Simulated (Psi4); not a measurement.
# SiHSBr (SMILES S[Si]Br): HSE06/def2-SVPD

What is the vertical ionisation energy of SiHSBr at HSE06/def2-SVPD? The job is set up through a Python script.

Program for the calculation: Psi4 1.11.

1 further run of the same task is left out (set aside as unsound or not needed).

**1. The structure to begin with**

The species is SiHSBr (4 atoms), meant as a singlet with charge 0. As SMILES, `S[Si]Br`. Geometry: relaxed at PBE0-D4/def2-TZVP.

Bond lengths: S1–Si2 2.132 Å, Si2–Br3 2.258 Å, S1–H4 1.347 Å. Angles: S1–Si2–Br3 97.0°, Si2–S1–H4 93.1°.

**2. Energy and gradient at HSE06/def2-SVPD**

brhssi.xyz reads:

```xyz
4
BrHSSi
S     -0.100100     0.958900    -0.584700
Si    -0.298800    -0.908900     0.423800
Br     1.856500    -1.105400     1.067300
H     -1.402100     0.995100    -0.926700
```

calc.py reads:

```python
import psi4

psi4.set_memory(1600000000)
psi4.set_num_threads(1)
psi4.core.set_output_file('brhssi.out', False)

with open('brhssi.xyz') as f:
    atoms = ''.join(f.readlines()[2:])
geom = psi4.geometry('0 1\n' + atoms + 'symmetry c1')

psi4.set_options({
    'puream': True,
    'e_convergence': 1e-09,
    'd_convergence': 1e-08,
    'scf_type': 'pk',
    'dft_radial_points': 99,
    'dft_spherical_points': 590,
})

energy_value, wavefunction = psi4.gradient("hse06/def2-SVPD", molecule=geom, return_wfn=True)
psi4.oeprop(wavefunction, "WIBERG_LOWDIN_INDICES", "QUADRUPOLE", "LOWDIN_CHARGES")
print('gradient / Eh bohr^-1')
print(energy_value.np.round(6))
print(f'energy = {wavefunction.energy():.10f} Eh')
```

Started as:

```bash
python calc.py
```

brhssi.out:

```text
[...]
  Running in c1 symmetry.
[...]
  Nuclear repulsion =  273.940462620798257
[...]
  Multiplicity = 1
[...]
  Nalpha       = 33
  Nbeta        = 33
[...]
    Number of basis functions: 100
[...]
   @RKS iter   1: -3261.07383168734168   -1.29287e+00   1.39615e-02 ADIIS/DIIS
[...]
   @RKS iter  12: -3261.42719721470394   -3.91083e-11   3.65617e-09 DIIS
[...]
    Orbital Energies [Eh]
    ---------------------
    Doubly Occupied:
       1A   -483.196977     2A    -89.029178     3A    -66.299595
       4A    -62.620973     5A    -56.401834     6A    -56.400449
       7A    -56.399837     8A     -8.769485     9A     -8.020486
      10A     -6.577157    11A     -6.571554    12A     -6.569494
      13A     -5.960258    14A     -5.956690    15A     -5.954624
      16A     -5.378180    17A     -3.716244    18A     -3.714108
      19A     -3.711091    20A     -2.661100    21A     -2.659789
      22A     -2.658163    23A     -2.653639    24A     -2.653520
      25A     -0.794456    26A     -0.757574    27A     -0.500141
      28A     -0.418770    29A     -0.365752    30A     -0.329695
      31A     -0.312413    32A     -0.290807    33A     -0.253652
[...]
  @RKS Final Energy: -3261.42719721470394
   => Energetics <=
    Nuclear Repulsion Energy =            273.9404626207982574
    One-Electron Energy =               -5079.5206023514192566
    Two-Electron Energy =                1649.0684227709971310
    DFT Exchange-Correlation Energy =    -104.9154802550796433
    Empirical Dispersion Energy =           0.0000000000000000
    VV10 Nonlocal Energy =                  0.0000000000000000
    Total Energy =                      -3261.4271972147039378
[...]
  -Total Gradient:
     Atom            X                  Y                   Z
    ------   -----------------  -----------------  -----------------
       1       -0.004544143873    -0.005526339553     0.002006778844
       2        0.004430343951     0.005670772120    -0.002116929768
       3       -0.004381699412     0.000595821880    -0.001419271774
       4        0.004512676209    -0.000731792587     0.001528873082
[...]
 Multipole Moments:
 ------------------------------------------------------------------------------------
     Multipole            Electronic (a.u.)      Nuclear  (a.u.)        Total (a.u.)
 ------------------------------------------------------------------------------------
 L = 1.  Multiply by 2.5417464519 to convert [e a0] to [Debye]
 Dipole X            :          9.2040622           -9.8637007           -0.6596385
 Dipole Y            :         -5.8482596            5.9439806            0.0957210
 Dipole Z            :          5.5842243           -5.8013129           -0.2170885
 Magnitude           :                                                    0.7010085
 L = 2.  Multiply by 1.3450342976 to convert [e a0^2] to [Debye ang]
 Quadrupole XX       :       -294.5069365          263.6065317          -30.9004048
 Quadrupole XY       :        143.1497010         -144.5946094           -1.4449085
[...]
```

On the terminal:

```text
gradient / Eh bohr^-1
[[-0.004544 -0.005526  0.002007]
 [ 0.00443   0.005671 -0.002117]
 [-0.004382  0.000596 -0.001419]
 [ 0.004513 -0.000732  0.001529]]
energy = -3261.4271972147 Eh
```

Run time: 29 s. Hardware: 1 thread of AMD EPYC 9R45 (Zen 5), shared host; peak memory 0.76 GiB.

**3. The doublet cation: a single-point energy at UHSE06/def2-SVPD**

brhssi.py reads:

```python
import psi4

psi4.set_memory('1600 MB')
psi4.set_num_threads(1)
psi4.core.set_output_file('psi4.out', False)

molecule = psi4.geometry("""
1 2
S     -0.100100     0.958900    -0.584700
Si    -0.298800    -0.908900     0.423800
Br     1.856500    -1.105400     1.067300
H     -1.402100     0.995100    -0.926700
symmetry c1
""")

options = {'basis': 'def2-SVPD', 'reference': 'uks', 'puream': True, 'e_convergence': 1e-09, 'd_convergence': 1e-08, 'scf_type': 'pk', 'dft_radial_points': 99, 'dft_spherical_points': 590, 'maxiter': 200}
psi4.set_options(options)

E = psi4.energy('hse06', molecule=molecule)
print(f'hse06 energy: {E:.10f} Eh')
```

Started as:

```bash
python brhssi.py
```

psi4.out:

```text
[...]
  Running in c1 symmetry.
[...]
  Nuclear repulsion =  273.940462620798257
[...]
  Multiplicity = 2
[...]
  Nalpha       = 33
  Nbeta        = 32
[...]
    Number of basis functions: 100
[...]
   @UKS iter   1: -3260.73506581847187   -9.54102e-01   1.37822e-02 ADIIS/DIIS
[...]
   @UKS iter  15: -3261.08606958914015   -4.50200e-11   3.53120e-09 DIIS
[...]
   @S^2 Observed:                7.579140546E-01
[...]
    Orbital Energies [Eh]
    ---------------------
    Alpha Occupied:
       1A   -483.429647     2A    -89.264438     3A    -66.576480
       4A    -62.852500     5A    -56.634587     6A    -56.631547
       7A    -56.631357     8A     -9.000854     9A     -8.253359
      10A     -6.811053    11A     -6.800928    12A     -6.800314
      13A     -6.194544    14A     -6.190981    15A     -6.185932
      16A     -5.651106    17A     -3.988981    18A     -3.988389
      19A     -3.985063    20A     -2.893916    21A     -2.891332
      22A     -2.890882    23A     -2.882978    24A     -2.882967
      25A     -1.020704    26A     -0.981656    27A     -0.732987
      28A     -0.639241    29A     -0.594224    30A     -0.542582
      31A     -0.536535    32A     -0.505199    33A     -0.501336
[...]
  @UKS Final Energy: -3261.08606958914015
   => Energetics <=
    Nuclear Repulsion Energy =            273.9404626207982574
    One-Electron Energy =               -5064.0421967800148195
    Two-Electron Energy =                1633.6834410116998697
    DFT Exchange-Correlation Energy =    -104.6677764416231327
    Empirical Dispersion Energy =           0.0000000000000000
    VV10 Nonlocal Energy =                  0.0000000000000000
    Total Energy =                      -3261.0860695891401519
[...]
 Multipole Moments:
 ------------------------------------------------------------------------------------
     Multipole            Electronic (a.u.)      Nuclear  (a.u.)        Total (a.u.)
 ------------------------------------------------------------------------------------
 L = 1.  Multiply by 2.5417464519 to convert [e a0] to [Debye]
 Dipole X            :          7.8313853           -9.8637007           -2.0323155
 Dipole Y            :         -5.7347038            5.9439806            0.2092768
 Dipole Z            :          5.1809548           -5.8013129           -0.6203581
 Magnitude           :                                                    2.1351691
[...]
```

On the terminal:

```text
hse06 energy: -3261.0860695891 Eh
```

Run time: 31 s. Hardware: 1 thread of AMD EPYC 9R45 (Zen 5), shared host; peak memory 0.77 GiB.

**4. Summary of results**

Level: HSE06/def2-SVPD.

| quantity | value |
| --- | --- |
| singlet SiHSBr: total energy | -3261.42720 Eh |
| singlet SiHSBr: dipole moment | 1.78 D |
| singlet SiHSBr: HOMO energy | -6.90 eV |
| singlet SiHSBr: LUMO energy | -3.06 eV |
| singlet SiHSBr: HOMO–LUMO gap | 3.84 eV |
| singlet SiHSBr: largest force on an atom | 0.386 eV/Å |
| doublet cation: total energy | -3261.08607 Eh |
| doublet cation: HOMO energy (highest over α and β) | -13.57 eV |
| doublet cation: LUMO energy (lowest over α and β) | -11.63 eV |
| doublet cation: ⟨S²⟩ | 0.758 |
| vertical ionisation energy (to the doublet cation) | 9.283 eV |

The vertical ionisation energy comes to 9.28 eV (214 kcal/mol). The largest force (singlet SiHSBr) is 0.39 eV/Å: the shape isn't a stationary point for this species at this level. The negative HOMO energy of the first species, 6.90 eV, lies 2.38 eV below that difference.
